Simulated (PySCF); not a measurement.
**[La(COT)Cl2]−: forces at shaken geometries**

Aim: move all atoms of relaxed [La(COT)Cl2]− at random and read energies and forces. It is a constructed species; whether it can be made isn't addressed.

Computed with PySCF 2.14.0. Level: r2SCAN, La lcecp-1-SVP with ECP46, C def2-SVP, H def2-SVP, Cl def2-SVP; scalar-relativistic core potentials, no spin–orbit coupling.

3 further runs of the same task are left out: 2 for a known fault of the program, 1 that didn't finish.

## (1) Starting geometry

19 atoms, charge -1, spin multiplicity 1.

Bond lengths: La1–C2 2.807 Å, La1–C3 2.763 Å, La1–C4 2.753 Å, La1–C5 2.796 Å, La1–C6 2.807 Å, La1–C7 2.763 Å, La1–C8 2.753 Å, La1–C9 2.796 Å, La1–Cl18 2.730 Å, La1–Cl19 2.730 Å, C2–C3 1.418 Å, C2–C9 1.416 Å, C2–H10 1.096 Å, C3–C4 1.423 Å, C3–H11 1.096 Å, C4–C5 1.420 Å, C4–H12 1.097 Å, C5–C6 1.416 Å and more. Angles: C2–La1–C3 29.5°, C2–La1–C4 56.3°, C2–La1–C5 75.2°, C2–La1–C6 82.3°, C2–La1–C7 75.8°, C2–La1–C8 56.3°, C2–La1–C9 29.3°, C2–La1–Cl18 90.2°, C2–La1–Cl19 166.5°, C3–La1–C4 29.9°, C3–La1–C5 56.3°, C3–La1–C6 75.8°, C3–La1–C7 84.4°, C3–La1–C8 77.0°, C3–La1–C9 56.3°, C3–La1–Cl18 102.9°, C3–La1–Cl19 137.4°, C4–La1–C5 29.7° and more.

Coordinates:

```
atom    x (Å)    y (Å)    z (Å)
 La1   0.0000   0.0000  -0.2989
  C2   1.7851   0.4785   1.8144
  C3   0.9292   1.6075   1.7473
  C4  -0.4817   1.7952   1.7313
  C5  -1.6026   0.9254   1.7965
  C6  -1.7851  -0.4785   1.8144
  C7  -0.9292  -1.6075   1.7473
  C8   0.4817  -1.7952   1.7313
  C9   1.6026  -0.9254   1.7965
 H10   2.8423   0.7574   1.7392
 H11   1.4810   2.5500   1.6500
 H12  -0.7678   2.8489   1.6300
 H13  -2.5526   1.4660   1.7150
 H14  -2.8423  -0.7574   1.7392
 H15  -1.4810  -2.5500   1.6500
 H16   0.7678  -2.8489   1.6300
 H17   2.5526  -1.4660   1.7150
Cl18   2.0786   0.0011  -2.0682
Cl19  -2.0786  -0.0011  -2.0682
```

Formal oxidation states: La +3. Ligands: COT is cyclooctatetraene. The 4f shell is empty and lies in the core potential. An earlier session relaxed this geometry at r2SCAN, La lcecp-1-SVP with ECP46, C def2-SVP, H def2-SVP, Cl def2-SVP (singlet, point group C2).

Its energy there is -1261.200415 Eh.

## (2) Atoms moved at random, σ = 0.15 Å

The input, run.py (the lines that set the calculation):

```python
mol = gto.M(atom='''
La    -0.15449    -0.15999     0.00238
C      1.69319     0.40286     1.50837
C      0.97885     1.51110     1.56462
C     -0.30542     1.78300     1.46146
C     -1.80006     0.78456     1.74972
C     -1.78170    -0.58324     2.01577
C     -0.91314    -1.51286     1.95472
C      0.26009    -1.67270     1.65619
C      1.56100    -0.99478     1.77290
H      2.83197     0.90528     1.92500
H      1.48796     2.66845     1.61668
H     -0.73558     2.98977     1.71101
H     -2.47396     1.30081     1.45669
H     -2.78447    -0.83699     1.86866
H     -1.57922    -2.40073     1.66253
H      0.95301    -3.09665     1.75729
H      2.70825    -1.46296     1.89483
Cl     2.11916     0.25847    -2.10713
Cl    -2.06546     0.11660    -2.25936''',
    basis={'La': 'lcecp-1-SVP', 'C': 'def2-SVP', 'H': 'def2-SVP', 'Cl': 'def2-SVP'},
    ecp={'La': 'lcecp-1-SVP'},
    charge=-1, spin=0)
mf = dft.RKS(mol, xc='R2SCAN')
mf.grids.atom_grid = (50, 194)  # f atoms: unpruned, at least (60, 302)
mf = mf.density_fit()  # fitting sets: La AutoAux, C def2-universal-JKFIT, H def2-universal-JKFIT, Cl def2-universal-JKFIT
mf.conv_tol = 1e-08; mf.max_cycle = 55
mf.kernel(dm0)  # dm0: the density of the relaxed state
```

Command:

```console
OMP_NUM_THREADS=4 python run.py
```

Output:

```text
init E= -1260.58339696838
  HOMO = -0.270210334271206  LUMO = -0.221608111571289  gap/eV = 1.32253
cycle= 1 E= -1260.51369879573  delta_E= 0.0697  |g|= 0.878  |ddm|= 3.06
  HOMO = 0.0472976862750372  LUMO = 0.0865437133126719  gap/eV = 1.06794
cycle= 2 E= -1259.58258731201  delta_E= 0.931  |g|= 1.94  |ddm|= 5.04
  HOMO = -0.0392500790553549  LUMO = 0.0477985933135798  gap/eV = 2.36872
cycle= 3 E= -1260.70437822945  delta_E= -1.12  |g|= 0.392  |ddm|= 3.87
  HOMO = -0.0512189169994782  LUMO = 0.038919154790764  gap/eV = 2.45278
cycle= 4 E= -1260.73560188935  delta_E= -0.0312  |g|= 0.226  |ddm|= 0.934
  HOMO = -0.057654422726284  LUMO = 0.0325787265084152  gap/eV = 2.45537
cycle= 5 E= -1260.75097850283  delta_E= -0.0154  |g|= 0.0565  |ddm|= 0.458
  HOMO = -0.0553403727209309  LUMO = 0.0338844686605206  gap/eV = 2.42793
cycle= 6 E= -1260.75188240846  delta_E= -0.000904  |g|= 0.0235  |ddm|= 0.136
  HOMO = -0.0555037530144218  LUMO = 0.0342141518973058  gap/eV = 2.44135
cycle= 7 E= -1260.75203053472  delta_E= -0.000148  |g|= 0.0068  |ddm|= 0.0453
  HOMO = -0.0557268206506068  LUMO = 0.0339412044284195  gap/eV = 2.43999
cycle= 8 E= -1260.75204240773  delta_E= -1.19e-05  |g|= 0.00196  |ddm|= 0.0119
  HOMO = -0.0557354367150078  LUMO = 0.0339349440336179  gap/eV = 2.44006
cycle= 9 E= -1260.75204338811  delta_E= -9.8e-07  |g|= 0.000792  |ddm|= 0.00418
  HOMO = -0.0557290458316091  LUMO = 0.0339123651329771  gap/eV = 2.43927
cycle= 10 E= -1260.75204354011  delta_E= -1.52e-07  |g|= 0.000371  |ddm|= 0.00148
  HOMO = -0.0557370077753308  LUMO = 0.0339230670556816  gap/eV = 2.43977
cycle= 11 E= -1260.75204357771  delta_E= -3.76e-08  |g|= 0.000123  |ddm|= 0.000735
  HOMO = -0.0557397050588262  LUMO = 0.0339139319832178  gap/eV = 2.43960
cycle= 12 E= -1260.75204358243  delta_E= -4.72e-09  |g|= 2.98e-05  |ddm|= 0.000283
  HOMO = -0.055736186359539  LUMO = 0.0339152951855546  gap/eV = 2.43954
Extra cycle  E= -1260.75204358197  delta_E= 4.65e-10  |g|= 4.97e-05  |ddm|= 0.000139
converged SCF energy = -1260.75204358197
```

Wall time 27 s (4 threads of AMD EPYC 7R13 (Zen 3), shared host).

Result: E = -1260.752044 Eh (+12.201 eV from the relaxed state), HOMO -1.52 eV, LUMO 0.92 eV, Mulliken charge on La1 +0.47 e, largest force component 18.522 eV/Å. The large-core potential holds the 4f shell empty.

```
atom       Fx      Fy  Fz (eV/Å)
 La1   -0.613   1.452     -8.988
  C2    8.131  -1.076      4.178
  C3    1.375   6.949      0.933
  C4  -10.212   3.116      2.671
  C5   14.513  -3.697      3.855
  C6   -5.400   8.073     -0.135
  C7   -8.685  -6.778      1.929
  C8   18.522  -7.559      0.939
  C9    1.154   0.356     -0.179
 H10   -2.542  -2.339     -2.006
 H11   -0.472  -3.408     -0.409
 H12    1.408  -3.717     -1.268
 H13   -9.646   6.804     -3.522
 H14   -2.108  -1.207      0.155
 H15    1.183   0.038      0.742
 H16   -2.467   3.034     -0.367
 H17   -3.698   0.515     -0.604
Cl18   -0.966  -0.262      0.999
Cl19    0.520  -0.295      1.080
```

## (3) Atoms moved at random, σ = 0.06 Å

The input, run.py (the lines that set the calculation):

```python
mol = gto.M(atom='''
La    -0.02213    -0.05522    -0.20303
C      1.78962     0.50044     1.82609
C      0.96247     1.62554     1.79037
C     -0.55358     1.77357     1.71161
C     -1.62894     0.88266     1.73321
C     -1.74857    -0.41858     1.82274
C     -0.92968    -1.50971     1.78252
C      0.56190    -1.81364     1.66316
C      1.58314    -0.95043     1.76377
H      2.78888     0.68209     1.82684
H      1.49783     2.56064     1.64302
H     -0.76399     2.92587     1.60386
H     -2.53855     1.49623     1.77993
H     -2.84412    -0.74321     1.73020
H     -1.48235    -2.60278     1.59529
H      0.77872    -2.82611     1.58737
H      2.54574    -1.58475     1.71708
Cl     2.06458     0.04127    -2.09582
Cl    -2.06096     0.01610    -2.06588''',
    basis={'La': 'lcecp-1-SVP', 'C': 'def2-SVP', 'H': 'def2-SVP', 'Cl': 'def2-SVP'},
    ecp={'La': 'lcecp-1-SVP'},
    charge=-1, spin=0)
mf = dft.RKS(mol, xc='R2SCAN')
mf.grids.atom_grid = (50, 194)  # f atoms: unpruned, at least (60, 302)
mf = mf.density_fit()  # fitting sets: La AutoAux, C def2-universal-JKFIT, H def2-universal-JKFIT, Cl def2-universal-JKFIT
mf.conv_tol = 1e-08; mf.max_cycle = 55
mf.kernel(dm0)  # dm0: the density of the relaxed state
```

Command:

```console
OMP_NUM_THREADS=4 python run.py
```

Output:

```text
init E= -1261.13810392206
  HOMO = -0.0783990241454866  LUMO = 0.0527069077851436  gap/eV = 3.56757
cycle= 1 E= -1261.11443084343  delta_E= 0.0237  |g|= 0.236  |ddm|= 0.977
  HOMO = -0.0339692078579503  LUMO = 0.0946580061185096  gap/eV = 3.50012
cycle= 2 E= -1261.07896828325  delta_E= 0.0355  |g|= 0.43  |ddm|= 1.01
  HOMO = -0.0446607690305711  LUMO = 0.0870178620876801  gap/eV = 3.58316
cycle= 3 E= -1261.12929118668  delta_E= -0.0503  |g|= 0.0588  |ddm|= 0.639
  HOMO = -0.0461375045444967  LUMO = 0.0856646724233217  gap/eV = 3.58652
cycle= 4 E= -1261.13005874686  delta_E= -0.000768  |g|= 0.0284  |ddm|= 0.129
  HOMO = -0.0464418195764864  LUMO = 0.0851939210097846  gap/eV = 3.58199
cycle= 5 E= -1261.13030573836  delta_E= -0.000247  |g|= 0.0057  |ddm|= 0.0577
  HOMO = -0.0463819227933548  LUMO = 0.0853845208941099  gap/eV = 3.58555
cycle= 6 E= -1261.13031448957  delta_E= -8.75e-06  |g|= 0.00229  |ddm|= 0.0116
  HOMO = -0.0464080983512645  LUMO = 0.0853177429352382  gap/eV = 3.58444
cycle= 7 E= -1261.13031581601  delta_E= -1.33e-06  |g|= 0.000614  |ddm|= 0.00376
  HOMO = -0.0464085507564747  LUMO = 0.0853081847749522  gap/eV = 3.58419
cycle= 8 E= -1261.13031589949  delta_E= -8.35e-08  |g|= 0.00033  |ddm|= 0.0015
  HOMO = -0.046410425955969  LUMO = 0.0853093357494341  gap/eV = 3.58428
cycle= 9 E= -1261.13031593191  delta_E= -3.24e-08  |g|= 8.36e-05  |ddm|= 0.000639
  HOMO = -0.0464116538211208  LUMO = 0.0853100381816003  gap/eV = 3.58433
cycle= 10 E= -1261.13031593393  delta_E= -2.02e-09  |g|= 2.14e-05  |ddm|= 0.000155
  HOMO = -0.0464098999847415  LUMO = 0.085310404151896  gap/eV = 3.58429
Extra cycle  E= -1261.13031593366  delta_E= 2.61e-10  |g|= 3.68e-05  |ddm|= 8.09e-05
converged SCF energy = -1261.13031593366
```

It took 24 s on 4 threads of AMD EPYC 7R13 (Zen 3), shared host.

Read off: E = -1261.130316 Eh (+1.907 eV from the relaxed state), HOMO -1.26 eV, LUMO 2.32 eV, Mulliken charge on La1 +0.67 e, largest force component 6.332 eV/Å. The large-core potential holds the 4f shell empty.

```
atom      Fx      Fy  Fz (eV/Å)
 La1   0.464   0.804     -2.176
  C2  -2.872  -2.892      0.194
  C3  -3.333  -0.278     -0.382
  C4   4.172   2.862     -0.117
  C5  -0.095   5.846      0.707
  C6  -3.791  -4.335      0.252
  C7   2.432  -6.332     -0.951
  C8  -5.967   1.683      1.012
  C9   4.400   1.648      0.469
 H10   3.336   0.915     -0.138
 H11  -0.001   0.309      0.115
 H12  -0.068  -2.262      0.166
 H13  -0.280  -0.475     -0.354
 H14   1.288   0.322      0.224
 H15   1.050   2.925      0.612
 H16   0.331  -2.155     -0.196
 H17  -0.820   1.508     -0.010
Cl18  -0.346  -0.038      0.390
Cl19   0.097  -0.055      0.184
```

## (4) Atoms moved at random, σ = 0.1 Å

The input, run.py (the lines that set the calculation):

```python
mol = gto.M(atom='''
La     0.12078     0.22084    -0.03969
C      1.64799     0.50135     1.82823
C      0.81112     1.50088     1.81790
C     -0.37579     1.69379     1.48006
C     -1.55105     0.82922     1.82720
C     -1.72840    -0.40682     1.85442
C     -0.94406    -1.52853     1.81770
C      0.58762    -1.89973     1.83424
C      1.75741    -0.76004     1.79294
H      2.83961     0.67756     1.65842
H      1.38912     2.61028     1.59057
H     -0.81131     2.90258     1.61283
H     -2.49079     1.45539     1.66352
H     -2.95106    -0.73612     1.74638
H     -1.69705    -2.60094     1.56297
H      1.01137    -2.84308     1.69911
H      2.44809    -1.58974     1.76626
Cl     1.95081     0.05609    -2.15484
Cl    -2.01441    -0.08298    -2.14588''',
    basis={'La': 'lcecp-1-SVP', 'C': 'def2-SVP', 'H': 'def2-SVP', 'Cl': 'def2-SVP'},
    ecp={'La': 'lcecp-1-SVP'},
    charge=-1, spin=0)
mf = dft.RKS(mol, xc='R2SCAN')
mf.grids.atom_grid = (50, 194)  # f atoms: unpruned, at least (60, 302)
mf = mf.density_fit()  # fitting sets: La AutoAux, C def2-universal-JKFIT, H def2-universal-JKFIT, Cl def2-universal-JKFIT
mf.conv_tol = 1e-08; mf.max_cycle = 55
mf.kernel(dm0)  # dm0: the density of the relaxed state
```

Command:

```console
OMP_NUM_THREADS=4 python run.py
```

Output:

```text
init E= -1260.81787766624
  HOMO = -0.22593511447359  LUMO = -0.13297683534601  gap/eV = 2.52952
cycle= 1 E= -1260.75768160219  delta_E= 0.0602  |g|= 0.569  |ddm|= 2.79
  HOMO = 0.0132883951564224  LUMO = 0.105472657264357  gap/eV = 2.50846
cycle= 2 E= -1260.55772624477  delta_E=  0.2  |g|= 1.02  |ddm|= 2.68
  HOMO = -0.0529998978433529  LUMO = 0.0586450325226567  gap/eV = 3.03801
cycle= 3 E= -1260.84303678133  delta_E= -0.285  |g|= 0.185  |ddm|= 1.81
  HOMO = -0.0579999338806527  LUMO = 0.0563879853463976  gap/eV = 3.11265
cycle= 4 E= -1260.8500050055  delta_E= -0.00697  |g|= 0.0993  |ddm|= 0.484
  HOMO = -0.0593301419850179  LUMO = 0.0555845308797075  gap/eV = 3.12699
cycle= 5 E= -1260.85296863553  delta_E= -0.00296  |g|= 0.0272  |ddm|= 0.214
  HOMO = -0.0590020024252813  LUMO = 0.0551454522231086  gap/eV = 3.10611
cycle= 6 E= -1260.8531562115  delta_E= -0.000188  |g|= 0.0119  |ddm|= 0.0524
  HOMO = -0.0591884386357197  LUMO = 0.0550780957275396  gap/eV = 3.10935
cycle= 7 E= -1260.85319296313  delta_E= -3.68e-05  |g|= 0.00232  |ddm|= 0.021
  HOMO = -0.0591979404052813  LUMO = 0.055103687559828  gap/eV = 3.11031
cycle= 8 E= -1260.85319426659  delta_E= -1.3e-06  |g|= 0.00106  |ddm|= 0.00611
  HOMO = -0.0592154591530307  LUMO = 0.0550918387029742  gap/eV = 3.11046
cycle= 9 E= -1260.85319455127  delta_E= -2.85e-07  |g|= 0.000338  |ddm|= 0.00244
  HOMO = -0.0592196406189785  LUMO = 0.0550823971024203  gap/eV = 3.11032
cycle= 10 E= -1260.85319457748  delta_E= -2.62e-08  |g|= 0.000177  |ddm|= 0.000837
  HOMO = -0.0592164809142985  LUMO = 0.0550823089351929  gap/eV = 3.11023
cycle= 11 E= -1260.85319458616  delta_E= -8.68e-09  |g|= 6.02e-05  |ddm|= 0.000328
  HOMO = -0.0592227569344424  LUMO = 0.055080452634094  gap/eV = 3.11035
Extra cycle  E= -1260.85319458218  delta_E= 3.97e-09  |g|= 0.000131  |ddm|= 0.000264
converged SCF energy = -1260.85319458218
```

It took 26 s on 4 threads of AMD EPYC 7R13 (Zen 3), shared host.

Result: E = -1260.853195 Eh (+9.448 eV from the relaxed state), HOMO -1.61 eV, LUMO 1.50 eV, Mulliken charge on La1 +0.49 e, largest force component 14.390 eV/Å. The large-core potential holds the 4f shell empty.

```
atom       Fx       Fy  Fz (eV/Å)
 La1   -0.707   -5.941     -8.885
  C2    9.010    3.446      1.276
  C3    9.817    7.833      2.225
  C4  -14.390    7.019      3.744
  C5   -0.096   11.610     -1.302
  C6   -5.763   -8.566      0.219
  C7    2.847   -7.769     -0.876
  C8   -3.187    7.800     -0.251
  C9   -5.504  -13.413      0.642
 H10   -2.321    1.327      0.491
 H11   -0.842   -2.917      0.823
 H12    1.336   -3.405     -0.749
 H13    1.046   -0.750      0.337
 H14    3.293    0.863      0.378
 H15    2.554    3.113      0.890
 H16    0.004   -2.130     -0.302
 H17    2.286    1.435     -0.120
Cl18   -0.019    0.251      0.483
Cl19    0.635    0.194      0.979
```

## (5) The displacements side by side

| σ (Å) | energy rise (eV) | harmonic estimate −½ F·u (eV) | largest force component (eV/Å) |
| --- | --- | --- | --- |
| 0.15 | 12.201 | 11.077 | 18.52 |
| 0.06 | 1.907 | 1.887 | 6.33 |
| 0.1 | 9.448 | 9.516 | 14.39 |

Every displacement raises the energy. For a harmonic well the rise equals −½ F·u; the two differ by at most 9 % here (a move with σ = 0.15 Å), from anharmonicity, the grid and the small forces left at the relaxed point. The bases are small and lack diffuse functions. Spin–orbit coupling is left out.
